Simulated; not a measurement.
# NaAl3O: what a guessed cell relaxes into

Where does this trial cell of NaAl3O go when cell and atoms are let free?

Method: DFT PBE, scalar-relativistic, plane waves, PAW.

### Step 1. The structure to begin with

The structure is orthorhombic, space group Cmmm (No. 65). The conventional cell has a = 5.580 Å, b = 5.647 Å, c = 3.975 Å, α = 90.00°, β = 90.00°, γ = 90.00°. Around Na (site symmetry mmm) lie 12 Al at 2.79 to 2.82 Å. Al (site symmetry mmm) is surrounded by 2 O at 1.99 Å. Around Al (site symmetry 2/m) lie 2 O at 1.98 Å. O (site symmetry mmm) is surrounded by 6 Al at 1.98 to 1.99 Å.

As a file:

```cif
data_structure
_symmetry_space_group_name_H-M 'Cmmm'
_symmetry_Int_Tables_number 65
_cell_length_a 5.5800
_cell_length_b 5.6474
_cell_length_c 3.9751
_cell_angle_alpha 90.000
_cell_angle_beta 90.000
_cell_angle_gamma 90.000
_cell_volume 125.26
loop_
_atom_site_label
_atom_site_type_symbol
_atom_site_symmetry_multiplicity
_atom_site_Wyckoff_symbol
_atom_site_fract_x
_atom_site_fract_y
_atom_site_fract_z
_atom_site_occupancy
Na1 Na 2 b 0.50000 0.00000 0.00000 1
Al1 Al 2 a 0.00000 0.00000 0.00000 1
Al2 Al 4 f 0.25000 0.25000 0.50000 1
O1 O 2 d 0.00000 0.00000 0.50000 1
```

Recipe of the guess: species swapped into a database cell of CaTiO3 (Cmmm, No. 65), with Na on the Ca sites, O on the Ti sites and Al on the O sites. Lengths come from tabulated atomic sizes and are only a guess.

### Step 2. Probe: one point on a coarse mesh

input.yaml

```yaml
crystal:
  lattice:
    - [2.79001171, -2.82368978, 0.0]
    - [2.79001171, 2.82368978, 0.0]
    - [0.0, 0.0, 3.97505621]
  atoms:
    - { symbol: Na, position: [0.5, 0.5, 0.0] }
    - { symbol: Al, position: [0.0, 0.0, 0.0] }
    - { symbol: Al, position: [0.0, 0.5, 0.5] }
    - { symbol: Al, position: [0.5, 0.0, 0.5] }
    - { symbol: O, position: [0.0, 0.0, 0.5] }
basis:
  ecutwfc: 420
kpoints:
  mp_grid: { grid: [4, 4, 4] }
hamiltonian:
  xc: pbe
scf:
  occupations: { method: gaussian, width: 0.1 }
  lower_state_search: "off"
output:
  forces: true
  stress: true
  eigenvalues: true
```

Run with:

```console
> dft run input.yaml --threads 1 --pin off --max-ram 2560MiB --backend cpu --events-out ev --progress --plain --runs-dir out
```

Output (excerpt; [...] marks lines left out):

```text
Warning: RAYON_NUM_THREADS=1 ignored (pool sized by the plan → 1); use --threads N
[...]
Pseudopotentials: kind: paw
Pseudopotential: Na, paw, valence charge 9, recommended cutoff 420 eV (normal), Na.paw
Pseudopotential: Al, paw, valence charge 3, recommended cutoff 420 eV (normal), Al.paw
Pseudopotential: O, paw, valence charge 6, recommended cutoff 420 eV (normal), O.paw
Functional definition: PBE
[...]
Crystal: 5 atoms, lattice volume = 62.632 Å³
Basis set: ecut = 420 eV, 1229 PW (Γ), exchange–correlation on 54×54×54 points (8 copies of the dense FFT grid, shifted against one another)
Bands: 17, of which v1, the nominal top of the filled ones, is band 12 counted from 1 (11 counted from 0)
Symmetry: 8 space group operations
[...]
Fermi energy:    10.039111 eV
[...]
--- Forces (eV/Å), atoms counted from 1 ---
  atom   1  Na     0.00000000     0.00000000     0.00000000
  atom   2  Al     0.00000000     0.00000000     0.00000000
  atom   3  Al     0.00000000     0.00000000     0.00000000
  atom   4  Al     0.00000000     0.00000000     0.00000000
  atom   5  O     -0.00000000     0.00000000     0.00000000
[...]
--- Stress (GPa, compression-positive) ---
       33.403332       0.000000       0.000000
        0.000000      35.434781       0.000000
        0.000000       0.000000      34.347206
  P = ⅓ Tr σ = 34.3951 GPa (343.951 kbar)
--- Band table (eV; the first three rows and the last of 21) ---
  k-point 0: bands = ["-42.0219", "-13.9978", "-13.9942", "-13.9897", "-12.8598", "0.9147", "0.9265", "0.9339", "1.5345", "8.0445", "8.0659", "10.9033", "10.9329", "10.9931", "14.7472", "14.7576", "14.7608"]
[...]
```

Run time: 1.7 s. Hardware: 1 thread of Arm Neoverse V2, shared host; peak memory 0.29 GiB.

The probe gives pressure 34.4 GPa, largest force 0.00 eV/Å, gap on this mesh none (metal). A cheap, loose relaxation comes first.

### Step 3. Spin check on a coarse mesh

input.yaml, as its differences from that of step 2:

```diff
@@ -10,3 +10,3 @@
     - { symbol: Al, position: [0.5, 0.0, 0.5] }
-    - { symbol: O, position: [0.0, 0.0, 0.5] }
+    - { symbol: O, position: [0.0, 0.0, 0.5], spin: 1.0 }
 basis:
@@ -24 +24,4 @@
   eigenvalues: true
+  populations: true
+magnetization:
+  spin_polarized: true
```

Run with:

```console
> dft run input.yaml --threads 1 --pin off --max-ram 2560MiB --backend cpu --events-out ev --progress --plain --runs-dir out
```

Output (excerpt; [...] marks lines left out):

```text
[...]
SCF converged after 18 iterations
Magnetization: -0.0000 μB (12.0000 up, 12.0000 down)
Absolute magnetization: 0.0000 μB (∫|ρ↑−ρ↓|, with the PAW one-centre terms)
Spin contamination: 0.0000 ħ² per cell (⟨S²⟩ above its minimum at these occupations)
[...]
  k-point 0 ↑: bands = ["-42.0219", "-13.9978", "-13.9941", "-13.9896", "-12.8598", "0.9147", "0.9265", "0.9339", "1.5345", "8.0445", "8.0659", "10.9033", "10.9329", "10.9931", "14.7472", "14.7576", "14.7608", "15.2307"]
[...]
--- Löwdin populations: 5 sites ---
  site symbol       q [e]    m [muB]
     0     Na      8.2802     0.0000
     1     Al      2.8835    -0.0000
     2     Al      2.8801     0.0000
     3     Al      2.8801     0.0000
     4      O      6.8453    -0.0000
  spilling = 0.009617 (of n_electrons = 24.000000)
```

It took 7 s on 1 thread of Arm Neoverse V2, shared host; peak memory 0.31 GiB.

Site by site:

```tsv
atom	Löwdin electrons
Na1	8.28
Al2	2.88
Al3	2.88
Al4	2.88
O5	6.85
```

The Löwdin counts miss 0.23 of the 24 electrons, which the atomic orbitals do not span, so they are no charges.

The same cell is solved with trial moments on O. The largest site moment that stays is 0.00 μB and the cell's total 0.00 μB. The workflow keeps spin only above 0.25 μB on a site, so the next run goes without spin.

[end of part 1 of 4]
